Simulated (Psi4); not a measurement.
# BPH3F3 (SMILES [BH3-][P+](F)(F)F) at CCSD/6-31G(d) (spherical functions)

What is the vertical ionisation energy of BPH3F3 at CCSD/6-31G* (spherical functions)? 

The calculation is run with Psi4 1.11.

## 1. Starting point

The species is BPH3F3 (8 atoms), meant as a singlet with charge 0. SMILES: `[BH3-][P+](F)(F)F`. Geometry: relaxed at PBE0-D4/def2-TZVP.

Bond lengths: B1–P2 1.835 Å, P2–F3 1.542 Å, P2–F4 1.542 Å, P2–F5 1.542 Å, B1–H6 1.207 Å, B1–H7 1.207 Å, B1–H8 1.207 Å. Some angles: B1–P2–F3 117.7°, B1–P2–F4 117.7°, B1–P2–F5 117.7°, F3–P2–F4 100.1°, F3–P2–F5 100.1°, F4–P2–F5 100.1°, P2–B1–H6 102.9°, P2–B1–H7 102.9°, P2–B1–H8 102.9°, H6–B1–H7 115.1°.

## 2. A single-point energy at CCSD/6-31G(d) (spherical functions)

File bf3h3p.xyz:

```xyz
8
BF3H3P
B     -0.079940     0.958130     0.502960
P      0.055250    -0.662160    -0.347680
F      0.301370    -1.910790     0.523410
F     -1.155920    -1.141880    -1.173150
F      1.178770    -0.833130    -1.390240
H     -1.022770     0.798330     1.239980
H     -0.266070     1.727350    -0.408780
H      0.989320     1.064150     1.053500
```

File calc.py:

```python
import psi4

psi4.set_memory('2200 MB')
psi4.set_num_threads(1)
psi4.core.set_output_file('run.log', False)

with open('bf3h3p.xyz') as f:
    atoms = ''.join(f.readlines()[2:])
molecule = psi4.geometry('0 1\n' + atoms + 'symmetry c1\nno_reorient\nno_com')

psi4.set_options({
    'reference': 'rhf',
    'puream': True,
    'e_convergence': 1e-09,
    'd_convergence': 1e-08,
    'scf_type': 'pk',
    'num_frozen_docc': 9,
})

e, wfn = psi4.energy('ccsd/6-31G*', return_wfn=True)
print(f'ccsd/6-31G* energy: {e:.10f} Eh')
```

Run with:

```sh
$ python calc.py
```

run.log (excerpt; [...] marks lines left out):

```text
[...]
  Running in c1 symmetry.
[...]
  Nuclear repulsion =  269.858079594122273
[...]
  Multiplicity = 1
[...]
  Nalpha       = 25
  Nbeta        = 25
[...]
    Number of basis functions: 80
[...]
   @RHF iter   1:  -665.42097470411500   -4.44277e-01   5.92345e-03 DIIS/ADIIS
[...]
   @RHF iter  10:  -665.52824628646886   -2.39879e-11   9.65897e-09 DIIS
[...]
    Orbital Energies [Eh]
    ---------------------
    Doubly Occupied:
       1A    -80.196612     2A    -26.390343     3A    -26.390342
       4A    -26.390342     5A     -7.723686     6A     -7.548457
       7A     -5.619775     8A     -5.619775     9A     -5.616106
      10A     -1.744364    11A     -1.687625    12A     -1.687624
      13A     -0.979108    14A     -0.842707    15A     -0.839598
      16A     -0.839598    17A     -0.767413    18A     -0.767412
      19A     -0.731152    20A     -0.723801    21A     -0.723801
      22A     -0.709343    23A     -0.494403    24A     -0.478950
      25A     -0.478944
[...]
  @RHF Final Energy:  -665.52824628646886
   => Energetics <=
    Nuclear Repulsion Energy =            269.8580795941222732
    One-Electron Energy =               -1458.7900876068856633
    Two-Electron Energy =                 523.4037617262945332
    Total Energy =                       -665.5282462864688569
[...]
 Multipole Moments:
 ------------------------------------------------------------------------------------
     Multipole            Electronic (a.u.)      Nuclear  (a.u.)        Total (a.u.)
 ------------------------------------------------------------------------------------
 L = 1.  Multiply by 2.5417464519 to convert [e a0] to [Debye]
 Dipole X            :         -5.7009265            5.7589593            0.0580328
 Dipole Y            :         68.3251150          -69.0205838           -0.6954687
 Dipole Z            :         35.8712555          -36.2364811           -0.3652257
 Magnitude           :                                                    0.7876766
[...]
      * MP2 total energy                      = -666.242430896404699
[...]
      * CCSD total energy                     = -666.266058503333511
```

Standard output:

```text
ccsd/6-31G* energy: -666.2660585033 Eh
```

Wall time 21 s (1 thread of AMD EPYC 7B13 (Zen 3), shared host); peak memory 0.42 GiB.

## 3. The doublet cation, same level

File calc.inp:

```
memory 2.2 GB

molecule mol {
  1 2
  B
  P 1 1.834994
  F 2 1.542222 1 117.6987
  F 2 1.542227 3 100.12586 1 -128.84125
  F 2 1.542225 3 100.12601 4 -102.31651
  H 1 1.207337 2 102.92326 3 -60.01517
  H 1 1.207317 6 115.14661 2 111.18907
  H 1 1.207332 7 115.14737 6 -137.6349
  symmetry c1
}

set {
  basis           6-31G*
  reference       uhf
  puream          true
  e_convergence   1e-09
  d_convergence   1e-08
  scf_type        pk
  num_frozen_docc 9
  maxiter         100
}

result, w = energy("ccsd", return_wfn=True)
```

Run with:

```sh
$ psi4 -n 1 calc.inp calc.out
```

calc.out (excerpt; [...] marks lines left out):

```text
[...]
  Running in c1 symmetry.
[...]
  Nuclear repulsion =  269.858134463419049
[...]
  Multiplicity = 2
[...]
  Nalpha       = 25
  Nbeta        = 24
[...]
    Number of basis functions: 80
[...]
   @UHF iter   1:  -664.93319239044922    4.35079e-02   6.56587e-03 DIIS/ADIIS
[...]
   @UHF iter  18:  -665.07472114672032   -3.41061e-12   6.08466e-09 DIIS
[...]
   @S^2 Observed:                7.668305060E-01
[...]
    Orbital Energies [Eh]
    ---------------------
    Alpha Occupied:
       1A    -80.516648     2A    -26.628668     3A    -26.628662
       4A    -26.628661     5A     -8.034111     6A     -7.853345
       7A     -5.935001     8A     -5.929098     9A     -5.929097
      10A     -1.976934    11A     -1.918402    12A     -1.918397
      13A     -1.247227    14A     -1.107860    15A     -1.068453
      16A     -1.068451    17A     -0.997720    18A     -0.993428
      19A     -0.993426    20A     -0.949186    21A     -0.949183
      22A     -0.933144    23A     -0.823377    24A     -0.779158
      25A     -0.779114
    Alpha Virtual:
[...]
  @UHF Final Energy:  -665.07472114672032
   => Energetics <=
    Nuclear Repulsion Energy =            269.8581344634190486
    One-Electron Energy =               -1445.8979384865192515
    Two-Electron Energy =                 510.9650828763799382
    Total Energy =                       -665.0747211467203215
  UHF NO Occupations:
  HONO-2 :   23  A 1.9984951
  HONO-1 :   24  A 1.9955535
[...]
 Multipole Moments:
 ------------------------------------------------------------------------------------
     Multipole            Electronic (a.u.)      Nuclear  (a.u.)        Total (a.u.)
 ------------------------------------------------------------------------------------
 L = 1.  Multiply by 2.5417464519 to convert [e a0] to [Debye]
 Dipole X            :         -0.0000647            0.0000149           -0.0000498
 Dipole Y            :          0.0004214           -0.0000854            0.0003360
 Dipole Z            :          4.1941819           -5.9344391           -1.7402573
 Magnitude           :                                                    1.7402573
[...]
      * MP2 total energy                      = -665.786462936408270
[...]
      * CCSD total energy                     = -665.810131376279173
[...]
```

Run time: 76 s. Hardware: 1 thread of AMD EPYC 7B13 (Zen 3), shared host; peak memory 0.46 GiB.

## 4. Outcome

Level: CCSD/6-31G* (spherical functions), 9 core orbitals frozen.

| quantity | value |
| --- | --- |
| singlet BPH3F3: total energy | -666.26606 Eh |
| singlet BPH3F3: HOMO energy (Hartree–Fock orbitals) | -13.03 eV |
| singlet BPH3F3: LUMO energy (Hartree–Fock orbitals) | 4.38 eV |
| singlet BPH3F3: HOMO–LUMO gap (Hartree–Fock orbitals) | 17.42 eV |
| singlet BPH3F3: correlation energy (9 core orbitals frozen) | -737.8 mEh |
| singlet BPH3F3: T1 diagnostic | 0.014 |
| doublet cation: total energy | -665.81013 Eh |
| doublet cation: HOMO energy (Hartree–Fock orbitals) (highest over α and β) | -19.97 eV |
| doublet cation: LUMO energy (Hartree–Fock orbitals) (lowest over α and β) | -11.25 eV |
| doublet cation: correlation energy (9 core orbitals frozen) | -735.4 mEh |
| doublet cation: ⟨S²⟩ of the reference determinant | 0.767 |
| doublet cation: T1 diagnostic | 0.024 |
| vertical ionisation energy (to the doublet cation) | 12.406 eV |

In words: The vertical ionisation energy comes to 12.41 eV (1197 kJ/mol).
